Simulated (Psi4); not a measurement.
# A workflow on GaBH3ClO (SMILES O[B](Cl)[GaH2])

We compute a structure relaxation (wB97X-D/def2-SVP), then vibrational wavenumbers of GaBH3ClO. 

The results are computed with Psi4 1.11.

### 1 The system as given

The species is GaBH3ClO (7 atoms), meant as a singlet with charge 0. As SMILES, `O[B](Cl)[GaH2]`. The coordinates come from a PBE0-D4/def2-TZVP relaxation. This is one conformer, not always the lowest. The run starts from this shape.

Bond lengths: O1–B2 1.344 Å, B2–Cl3 1.789 Å, B2–Ga4 2.095 Å, O1–H5 0.965 Å, Ga4–H6 1.572 Å, Ga4–H7 1.572 Å. Angles: O1–B2–Cl3 118.4°, O1–B2–Ga4 123.4°, Cl3–B2–Ga4 118.3°, B2–O1–H5 114.1°, B2–Ga4–H6 121.3°, B2–Ga4–H7 121.3°, H6–Ga4–H7 117.4°.

### 2 A geometry optimisation at wB97X-D/def2-SVP (density fitting) (run 1)

File bclgah3o.in:

```
memory 1.6 GB

molecule m {
  O     -0.845500    -1.229100     0.927100
  B     -0.031900    -0.664900     0.017900
  Cl     0.899000    -1.736200    -1.070500
  Ga     0.202400     1.406200    -0.190800
  H     -0.850900    -2.194300     0.905900
  H     -0.691300     2.232500    -1.186100
  H      1.318000     2.185900     0.596500
  units angstrom
}

set {
  basis        def2-SVP
  geom_maxiter 60
}

optimize('wb97x-d')
print_variables()
```

Launch:

```console
psi4 bclgah3o.in bclgah3o.out -n 1
```

bclgah3o.out:

```text
[...]
  Running in c1 symmetry.
[...]
  Nuclear repulsion =  275.852652829301860
[...]
  Multiplicity = 1
[...]
  Nalpha       = 32
  Nbeta        = 32
[...]
    Number of basis functions: 93
[...]
   @DF-RKS iter   1: -2484.72631152826989   -2.11046e+00   2.71806e-02 ADIIS/DIIS
[...]
   @DF-RKS iter   8: -2486.56420832190179   -2.27374e-12   5.09714e-09 DIIS
[...]
    Orbital Energies [Eh]
    ---------------------
    Doubly Occupied:
       1A   -372.769566     2A   -101.674472     3A    -46.065671
       4A    -40.810480     5A    -40.806256     6A    -40.806143
       7A    -19.302277     8A     -9.582484     9A     -7.333443
      10A     -7.328520    11A     -7.327537    12A     -6.935101
      13A     -5.606918    14A     -3.892272    15A     -3.879685
      16A     -3.879059    17A     -1.145658    18A     -0.931756
      19A     -0.928874    20A     -0.926335    21A     -0.924167
      22A     -0.920089    23A     -0.918159    24A     -0.679807
      25A     -0.560887    26A     -0.543153    27A     -0.490124
      28A     -0.482201    29A     -0.412688    30A     -0.411919
      31A     -0.377192    32A     -0.344312
[...]
  @DF-RKS Final Energy: -2486.56420832190179
   => Energetics <=
    Nuclear Repulsion Energy =            275.3049715431519644
    One-Electron Energy =               -4006.4664631281175389
    Two-Electron Energy =                1330.9023258080392225
    DFT Exchange-Correlation Energy =     -86.3031757067795411
    Empirical Dispersion Energy =          -0.0018668381959788
    VV10 Nonlocal Energy =                  0.0000000000000000
    Total Energy =                      -2486.5642083219017877
[...]
 Multipole Moments:
 ------------------------------------------------------------------------------------
     Multipole            Electronic (a.u.)      Nuclear  (a.u.)        Total (a.u.)
 ------------------------------------------------------------------------------------
 L = 1.  Multiply by 2.5417464519 to convert [e a0] to [Debye]
 Dipole X            :          0.7672696           -1.0197543           -0.2524846
 Dipole Y            :          3.8808775           -4.4231363           -0.5422589
 Dipole Z            :         -0.7626656            1.0339190            0.2712534
 Magnitude           :                                                    0.6567888
[...]
  -Total Gradient:
     Atom            X                  Y                   Z
    ------   -----------------  -----------------  -----------------
       1       -0.000005483076     0.000112943173     0.000011848870
       2        0.000136973568    -0.000049947706    -0.000169005711
       3        0.000043440646     0.000028726342    -0.000044640752
       4       -0.000028668347     0.000095419105     0.000049358518
       5        0.000054901239    -0.000013846971    -0.000063629959
       6       -0.000013272628     0.000033717488     0.000009180370
       7       -0.000006782650     0.000036114768     0.000011341563
[...]
    Final optimized geometry and variables:
    Molecular point group: c1
    Full point group: C1
    Geometry (in Angstrom), charge = 0, multiplicity = 1:
    O           -1.082883191846    -1.314492209706     1.189971998853
    B           -0.268433571306    -0.748725285164     0.283538823267
    CL           0.669566671371    -1.828880317000    -0.807264736844
    GA          -0.032005292914     1.323555056609     0.072043546471
    H           -1.084140309133    -2.280236754063     1.165202586891
    H           -0.925397864598     2.153982851053    -0.919207396702
    H            1.084671514249     2.105953688446     0.853811678120
  Variable Map:
  ----------------------------------------------------------------------------
  "CURRENT ENERGY"                       =>   -2486.564208321902
[...]
```

On the terminal:

```text
Optimizer: Optimization complete!
```

It took 53 s on 1 thread of Intel Xeon Platinum 8259CL at 2.50GHz (Skylake/Cascade Lake), shared host; peak memory 0.7 GiB.

The path in brief:

| step | energy from the first frame kept (eV) | largest force (eV/Å) |
| --- | --- | --- |
| 0 | 0.0000 | 0.1993 |
| 1 | -0.0013 | 0.0884 |
| 2 | 0.0228 | 0.4860 |
| 3 | -0.0016 | 0.0212 |
| 4 | -0.0016 | 0.0115 |

After the run. Bond lengths: O1–B2 1.344 Å, B2–Cl3 1.799 Å, B2–Ga4 2.096 Å, O1–H5 0.966 Å, Ga4–H6 1.572 Å, Ga4–H7 1.572 Å. Angles: O1–B2–Cl3 118.2°, O1–B2–Ga4 123.6°, Cl3–B2–Ga4 118.3°, B2–O1–H5 113.9°, B2–Ga4–H6 121.5°, B2–Ga4–H7 121.5°, H6–Ga4–H7 117.0°.

### 3 Vibrational wavenumbers at wB97X-D/def2-SVP (density fitting) (run 2)

File job.dat:

```
memory 1600 MB

molecule mol {
  0 1
  O     -0.849265    -1.228828     0.926831
  B     -0.034815    -0.663061     0.020398
  Cl     0.903185    -1.743216    -1.070406
  Ga     0.201613     1.409219    -0.191098
  H     -0.850522    -2.194573     0.902061
  H     -0.691779     2.239647    -1.182349
  H      1.318290     2.191618     0.590670
}

set {
  reference rks
  t 900.0
  rotational_symmetry_number 1
}

e_tot, wfn = frequencies("wb97x-d/def2-SVP", return_wfn=True)
print_variables()
```

Launch:

```console
psi4 job.dat job.out -n 1
```

job.out (excerpt; [...] marks lines left out):

```text
[...]
  Running in c1 symmetry.
[...]
  Nuclear repulsion =  275.304978824154830
[...]
  Multiplicity = 1
[...]
  Nalpha       = 32
  Nbeta        = 32
[...]
    Number of basis functions: 93
[...]
   @DF-RKS iter   1: -2484.72755646489213   -2.12215e+00   2.71761e-02 ADIIS/DIIS
[...]
   @DF-RKS iter  14: -2486.56420774181743   -1.31877e-11   5.03860e-09 DIIS
[...]
  @DF-RKS Final Energy: -2486.56420774181743
   => Energetics <=
    Nuclear Repulsion Energy =            275.3199841221375550
    One-Electron Energy =               -4006.4974844694161220
    Two-Electron Energy =                1330.9186274784510715
    DFT Exchange-Correlation Energy =     -86.3034673852300784
    Empirical Dispersion Energy =          -0.0018674877597792
    VV10 Nonlocal Energy =                  0.0000000000000000
    Total Energy =                      -2486.5642077418174267
[...]
 Multipole Moments:
[...]
  -Total Gradient:
     Atom            X                  Y                   Z
    ------   -----------------  -----------------  -----------------
       1       -0.000003358267     0.000117798752     0.000010431397
       2        0.000129038861    -0.000065221504    -0.000174044578
       3        0.000044279431     0.000032349228    -0.000041806987
       4       -0.000033210996     0.000352855782    -0.000016683134
       5        0.000054768711    -0.000014512671    -0.000063494097
       6        0.000191949836    -0.000113795614     0.000227715266
       7       -0.000201992970    -0.000061182920    -0.000136445058
[...]
  ==> Harmonic Vibrational Analysis <==
[...]
  Freq [cm^-1]                 111.3721            121.4258            260.6432
[...]
  IR activ [km/mol]             1.0438              0.1917             16.8468
[...]
  Freq [cm^-1]                 263.1755            445.9908            525.6515
[...]
  IR activ [km/mol]             4.2476             22.3459             53.7309
[...]
  Freq [cm^-1]                 584.9343            642.0075            768.2019
[...]
  IR activ [km/mol]            114.7756            124.4261            266.4003
[...]
  Freq [cm^-1]                 801.2118           1102.4068           1370.8521
[...]
  IR activ [km/mol]             5.5345             246.1755            209.9971
[...]
  Freq [cm^-1]                1961.8273           1967.5321           3862.7769
[...]
  IR activ [km/mol]            272.8307            148.0784            76.7298
[...]
```

On the terminal:

```text
Warning: used thermodynamics relations inappropriate for low-frequency modes: ['111.3721' '121.4258' '260.6432' '263.1755' '445.9908' '525.6515'
 '584.9343']
```

Wall time 7.4 min (1 thread of Intel Xeon Platinum 8259CL at 2.50GHz (Skylake/Cascade Lake), shared host); peak memory 0.74 GiB.

### 4 Results

| quantity | value |
| --- | --- |
| run 1, wB97X-D/def2-SVP: total energy at the end | -2486.56421 Eh |
| run 1, wB97X-D/def2-SVP: dipole moment | 1.67 D |
| run 1, wB97X-D/def2-SVP: HOMO energy | -9.37 eV |
| run 1, wB97X-D/def2-SVP: LUMO energy | 0.02 eV |
| run 1, wB97X-D/def2-SVP: HOMO–LUMO gap | 9.39 eV |
| run 1, wB97X-D/def2-SVP: dispersion energy | -4.90 kJ/mol |
| run 2, wB97X-D/def2-SVP: lowest harmonic wavenumber | 111 cm⁻¹ |
| run 2, wB97X-D/def2-SVP: highest harmonic wavenumber | 3863 cm⁻¹ |
| run 2, wB97X-D/def2-SVP: zero-point energy | 88.5 kJ/mol |
| run 2, wB97X-D/def2-SVP: ideal-gas entropy at 900 K (symmetry number 1 as used) | 110.3 cal/(mol K) |

What this shows: The optimisation (run 1, wB97X-D/def2-SVP) took 5 steps and changed the energy by -0.002 eV. All 15 modes (run 2, wB97X-D/def2-SVP) are real, so the shape is a minimum at this level.
